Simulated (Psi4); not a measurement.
# MP3/def2-SVP run of Si2H2OF2 (SMILES F[Si]1(F)O[SiH2]1)

Aim: the vertical ionisation energy of Si2H2OF2 at MP3/def2-SVP, from 2 runs. 

The calculation is run with Psi4 1.11.

1 further run of the same task is left out (set aside as unsound or not needed). Runs told in other sessions of the task aren't counted.

**1. Starting point**

Si2H2OF2: 7 atoms, total charge 0, spin state singlet. SMILES: `F[Si]1(F)O[SiH2]1`. Geometry: relaxed at PBE0-D4/def2-TZVP.

Bond lengths: F1–Si2 1.578 Å, Si2–F3 1.578 Å, Si2–O4 1.648 Å, Si2–Si5 2.174 Å, O4–Si5 1.718 Å, Si5–H6 1.482 Å, Si5–H7 1.482 Å. Some angles: F1–Si2–F3 105.1°, F1–Si2–O4 114.7°, F1–Si2–Si5 127.3°, F3–Si2–O4 114.7°, F3–Si2–Si5 127.3°, O4–Si2–Si5 51.2°, Si2–O4–Si5 80.4°, Si2–Si5–O4 48.4°, Si2–Si5–H6 124.7°, Si2–Si5–H7 124.7°.

**2. The energy at MP3/def2-SVP**

File f2h2osi2.xyz:

```xyz
7
F2H2OSi2
F      0.424200    -1.612100     1.693800
Si     0.037900    -1.026000     0.280100
F     -0.194200    -2.288000    -0.639100
O      1.103500     0.077900    -0.322100
Si    -0.304800     1.058600    -0.232800
H     -0.202300     2.188800     0.720000
H     -0.802800     1.532800    -1.545500
```

File run_ase.py:

```python
import numpy as np
from ase.calculators.psi4 import Psi4
from ase.io import read

mol = read('f2h2osi2.xyz')
calc = Psi4(atoms=mol, method='mp3', basis='def2-SVP', memory='2200MB', num_threads=1, charge=0, multiplicity=1, label='calc')
calc.psi4.set_options({'puream': True, 'e_convergence': 1e-09, 'd_convergence': 1e-08, 'scf_type': 'pk', 'num_frozen_docc': 13, 'mp_type': 'conv'})
mol.calc = calc

print(f'energy: {mol.get_potential_energy():.6f} eV')
```

Started as:

```bash
$ python run_ase.py
```

calc.dat:

```text
[...]
  Running in c1 symmetry.
[...]
  Nuclear repulsion =  309.676526440965517
[...]
  Multiplicity = 1
[...]
  Nalpha       = 28
  Nbeta        = 28
[...]
    Number of basis functions: 88
[...]
   @RHF iter   1:  -852.36430031073235   -7.02197e-01   6.34711e-03 ADIIS/DIIS
[...]
   @RHF iter  11:  -852.49667475187732   -1.02318e-11   5.82111e-09 DIIS
[...]
    Orbital Energies [Eh]
    ---------------------
    Doubly Occupied:
       1A    -68.878834     2A    -68.817364     3A    -26.306118
       4A    -26.306114     5A    -20.566796     6A     -6.237150
       7A     -6.185631     8A     -4.349902     9A     -4.349768
      10A     -4.347602    11A     -4.296673    12A     -4.295607
      13A     -4.294735    14A     -1.602947    15A     -1.580062
      16A     -1.335124    17A     -0.802088    18A     -0.745788
      19A     -0.735676    20A     -0.714427    21A     -0.697810
      22A     -0.677121    23A     -0.660470    24A     -0.637601
      25A     -0.575953    26A     -0.570932    27A     -0.487239
      28A     -0.388411
[...]
  @RHF Final Energy:  -852.49667475187732
   => Energetics <=
    Nuclear Repulsion Energy =            309.6765264409655174
    One-Electron Energy =               -1801.4585160334313514
    Two-Electron Energy =                 639.2853148405885122
    Total Energy =                       -852.4966747518773218
[...]
 Multipole Moments:
 ------------------------------------------------------------------------------------
     Multipole            Electronic (a.u.)      Nuclear  (a.u.)        Total (a.u.)
 ------------------------------------------------------------------------------------
 L = 1.  Multiply by 2.5417464519 to convert [e a0] to [Debye]
 Dipole X            :          0.3470434           -1.1641693           -0.8171260
 Dipole Y            :         -6.3387002            7.1914608            0.8527606
 Dipole Z            :          1.7440505           -1.7743852           -0.0303347
 Magnitude           :                                                    1.1814464
[...]
	SCS-MP2 Total Energy (a.u.)        :  -853.21021857195012
	SOS-MP2 Total Energy (a.u.)        :  -853.19992410390478
[...]
	SOS-PI-MP2 Total Energy (a.u.)     :  -853.25402020790693
[...]
	MP2 Total Energy (a.u.)            :  -853.23080750804036
[...]
	SCS-MP3 Total Energy (a.u.)        :  -853.21236901945747
[...]
	MP3 Total Energy (a.u.)            :  -853.23940929806986
[...]
```

The script printed:

```text
energy: -23217.826938 eV
```

It took 5.4 s on 1 thread of Intel Xeon 6975P-C (Granite Rapids), shared host; peak memory 0.54 GiB.

**3. The doublet cation, same level**

File input.json:

```json
{
  "schema_name": "qcschema_input",
  "schema_version": 1,
  "molecule": {
    "schema_name": "qcschema_molecule",
    "schema_version": 2,
    "symbols": ["F", "Si", "F", "O", "Si", "H", "H"],
    "geometry": [0.80162182, -3.04642749, 3.20081811, 0.07162062, -1.938859, 0.52931229, -0.36698481, -4.32369337, -1.20772397, 2.08531278, 0.14720967, -0.60868078, -0.57598852, 2.00046408, -0.43992824, -0.3822916, 4.13623254, 1.36060281, -1.51707213, 2.8965722, -2.92057173],
    "molecular_charge": 1,
    "molecular_multiplicity": 2,
    "fix_symmetry": "c1"
  },
  "driver": "energy",
  "model": {
    "method": "mp3",
    "basis": "def2-SVP"
  },
  "keywords": {
    "reference": "uhf",
    "puream": true,
    "e_convergence": 1e-09,
    "d_convergence": 1e-08,
    "scf_type": "pk",
    "num_frozen_docc": 13,
    "maxiter": 100,
    "mp_type": "conv"
  }
}
```

Started as:

```bash
$ psi4 --qcschema input.json -n 1 --memory 2200MB
```

stdout:

```text
[...]
  Running in c1 symmetry.
[...]
  Nuclear repulsion =  309.676526495094549
[...]
  Multiplicity = 2
[...]
  Nalpha       = 28
  Nbeta        = 27
[...]
    Number of basis functions: 88
[...]
   @UHF iter   1:  -851.99046922775483   -3.28366e-01   6.32785e-03 ADIIS/DIIS
[...]
   @UHF iter  17:  -852.15113338785613   -7.73070e-12   9.46818e-09 DIIS
[...]
   @S^2 Observed:                7.699824779E-01
[...]
    Orbital Energies [Eh]
    ---------------------
    Alpha Occupied:
       1A    -69.148522     2A    -69.082132     3A    -26.520470
       4A    -26.520463     5A    -20.886876     6A     -6.507067
       7A     -6.452249     8A     -4.621692     9A     -4.617888
      10A     -4.617637    11A     -4.565694    12A     -4.560817
      13A     -4.558933    14A     -1.813556    15A     -1.789530
      16A     -1.654998    17A     -1.054546    18A     -1.009537
      19A     -0.953137    20A     -0.945324    21A     -0.912853
      22A     -0.897751    23A     -0.886443    24A     -0.871336
      25A     -0.850330    26A     -0.842934    27A     -0.729594
      28A     -0.711647
    Alpha Virtual:
[...]
  @UHF Final Energy:  -852.15113338785613
   => Energetics <=
    Nuclear Repulsion Energy =            309.6765264950945493
    One-Electron Energy =               -1787.5837581074174523
    Two-Electron Energy =                 625.7560982244667684
    Total Energy =                       -852.1511333878561345
  UHF NO Occupations:
  HONO-2 :   26  A 1.9996158
  HONO-1 :   27  A 1.9911264
  HONO-0 :   28  A 1.0000000
  LUNO+0 :   29  A 0.0088736
  LUNO+1 :   30  A 0.0003842
[...]
 Multipole Moments:
 ------------------------------------------------------------------------------------
     Multipole            Electronic (a.u.)      Nuclear  (a.u.)        Total (a.u.)
 ------------------------------------------------------------------------------------
 L = 1.  Multiply by 2.5417464519 to convert [e a0] to [Debye]
 Dipole X            :         -0.1714627           -1.1641693           -1.3356320
 Dipole Y            :         -4.8867176            7.1914608            2.3047432
 Dipole Z            :          1.4608679           -1.7743852           -0.3135173
 Magnitude           :                                                    2.6821720
[...]
	SCS-MP2 Total Energy (a.u.)        :  -852.84710339975413
	SOS-MP2 Total Energy (a.u.)        :  -852.83630268625734
[...]
	SOS-PI-MP2 Total Energy (a.u.)     :  -852.88900801690363
[...]
	MP2 Total Energy (a.u.)            :  -852.86870482674772
[...]
	SCS-MP3 Total Energy (a.u.)        :  -852.84860043396827
[...]
	MP3 Total Energy (a.u.)            :  -852.87469296360416
[...]
```

The result, in JSON:

```text
{
 "driver": "energy",
 "model": {
  "method": "mp3",
  "basis": "def2-SVP"
 },
 "success": true,
 "return_result": -852.8746929636042,
 "properties": {
  "calcinfo_nbasis": 88,
  "calcinfo_nmo": 88,
  "calcinfo_nalpha": 28,
  "calcinfo_nbeta": 27,
  "calcinfo_natom": 7,
  "nuclear_repulsion_energy": 309.67652649509455,
  "return_energy": -852.8746929636042,
  "scf_one_electron_energy": -1787.5837581074175,
  "scf_two_electron_energy": 625.7560982244668,
  "scf_dipole_moment": [-1.3356319929952112, 2.3047431503385782, -0.3135172854853794],
  "scf_total_energy": -852.1511333878561,
  "scf_iterations": 17,
  "mp2_same_spin_correlation_energy": -0.19051813242905336,
  "mp2_opposite_spin_correlation_energy": -0.5270533064624894,
  "mp2_singles_energy": 0.0,
  "mp2_doubles_energy": -0.7175714388915427,
  "mp2_correlation_energy": -0.7175714388915821,
  "mp2_total_energy": -852.8687048267477
 }
}
```

Wall time 9.9 s (1 thread of Intel Xeon 6975P-C (Granite Rapids), shared host); peak memory 0.55 GiB.

**4. Outcome**

At MP3/def2-SVP, 13 core orbitals frozen:

| quantity | value |
| --- | --- |
| singlet Si2H2OF2: total energy | -853.23941 Eh |
| singlet Si2H2OF2: HOMO energy (Hartree–Fock orbitals) | -10.57 eV |
| singlet Si2H2OF2: LUMO energy (Hartree–Fock orbitals) | 2.12 eV |
| singlet Si2H2OF2: HOMO–LUMO gap (Hartree–Fock orbitals) | 12.69 eV |
| singlet Si2H2OF2: correlation energy (13 core orbitals frozen) | -742.7 mEh |
| doublet cation: total energy | -852.87469 Eh |
| doublet cation: HOMO energy (Hartree–Fock orbitals) (highest over α and β) | -19.36 eV |
| doublet cation: LUMO energy (Hartree–Fock orbitals) (lowest over α and β) | -8.24 eV |
| doublet cation: correlation energy (13 core orbitals frozen) | -723.6 mEh |
| doublet cation: ⟨S²⟩ of the reference determinant | 0.770 |
| vertical ionisation energy (to the doublet cation) | 9.924 eV |

What this shows: The vertical ionisation energy comes to 9.92 eV (958 kJ/mol).
